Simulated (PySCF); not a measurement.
# RbCl (SMILES [Cl][Rb]): SCS-MP2/def2-TZVPP (core potential)

What is the energy change on altering one bond length of RbCl at SCS-MP2/def2-TZVPP (core potential)? The job is set up through a Python script.

The calculation is run with PySCF 2.14.0.

8 further runs of the same task are left out: 2 that didn't finish, 6 set aside as unsound or not needed.

### 1 The structure to begin with

RbCl: 2 atoms, total charge 0, spin state singlet. SMILES: `[Cl][Rb]`. The coordinates come from a PBE0-D4/def2-TZVP relaxation.

Bond lengths: Cl1–Rb2 2.844 Å.

### 2 A single-point energy at SCS-MP2/def2-TZVPP (core potential)

The input, input.py:

```python
from pyscf import gto, mp

molecule = gto.M(
    atom=[
    ('Cl', (0.000000, 0.000000, -0.064480)),
    ('Rb', (-0.000000, -0.000000, 2.779300)),
],
    max_memory=1860,
    verbose=3,
    basis='def2-tzvpp',
    charge=0,
    ecp={'Rb': 'def2-svp'},
)

mf = molecule.RHF()
mf.conv_tol = 1e-10
mf.kernel()
if not mf.converged:
    mf = mf.newton().run(mf.mo_coeff, mf.mo_occ)

pt = mp.MP2(mf, frozen=5).run()
e_final = mf.e_tot + 1.2 * pt.e_corr_os + pt.e_corr_ss / 3
print('Final energy', e_final)
```

Launch:

```
$ OMP_NUM_THREADS=1 python input.py
```

Output:

```text
converged SCF energy = -483.394922491079
E(RMP2) = -483.686826176386  E_corr = -0.291903685306538
E(SCS-RMP2) = -483.68116914051  E_corr = -0.2862466494306
Final energy -483.68116914050995
```

It took 1.5 s on 1 thread of Arm Neoverse V1, shared host; peak memory 0.18 GiB.

### 3 The distorted shape at the same level

The input, run.py:

```python
from pyscf import gto, scf, mp

molecule = gto.Mole()
molecule.atom = '''
Cl     0.000000     0.000000    -3.477000
Rb     0.000000     0.000000     2.779300
'''
molecule.basis = 'def2-tzvpp'
molecule.verbose = 3
molecule.max_memory = 1860
molecule.ecp = {'Rb': 'def2-svp'}
molecule.build()

mf = scf.RHF(molecule)
mf.conv_tol = 1e-10
mf.kernel()
if not mf.converged:
    mf = mf.newton().run(mf.mo_coeff, mf.mo_occ)

pt = mp.MP2(mf, frozen=5).run()
energy = mf.e_tot + 1.2 * pt.e_corr_os + pt.e_corr_ss / 3
print('E = %.10f Eh' % energy)
```

Launch:

```
$ OMP_NUM_THREADS=1 python run.py
```

Output:

```text
converged SCF energy = -483.306351401823
E(RMP2) = -483.590748247593  E_corr = -0.284396845769489
E(SCS-RMP2) = -483.586318116935  E_corr = -0.279966715111589
E = -483.5863181169 Eh
```

Run time: 1.6 s. Hardware: 1 thread of Arm Neoverse V1, shared host; peak memory 0.18 GiB.

### 4 Summary of results

Level: SCS-MP2/def2-TZVPP (core potential), 5 core orbitals frozen.

| quantity | value |
| --- | --- |
| first shape: total energy | -483.68117 Eh |
| first shape: dipole moment (Hartree–Fock density) | 11.35 D |
| first shape: HOMO energy (Hartree–Fock orbitals) | -8.90 eV |
| first shape: LUMO energy (Hartree–Fock orbitals) | -0.33 eV |
| first shape: HOMO–LUMO gap (Hartree–Fock orbitals) | 8.58 eV |
| first shape: correlation energy (5 core orbitals frozen) | -286.2 mEh |
| distorted shape: total energy | -483.58632 Eh |
| distorted shape: dipole moment (Hartree–Fock density) | 29.17 D |
| distorted shape: HOMO energy (Hartree–Fock orbitals) | -6.08 eV |
| distorted shape: LUMO energy (Hartree–Fock orbitals) | -1.67 eV |
| distorted shape: HOMO–LUMO gap (Hartree–Fock orbitals) | 4.40 eV |
| distorted shape: correlation energy (5 core orbitals frozen) | -280.0 mEh |
| energy change with the Cl1–Rb2 bond stretched from 2.844 to 6.256 Å | 2.581 eV |

In words: With the Cl1–Rb2 bond stretched from 2.844 to 6.256 Å the energy rises by 2.58 eV (249 kJ/mol). The first shape isn't relaxed at this level, so the change isn't measured from a minimum.
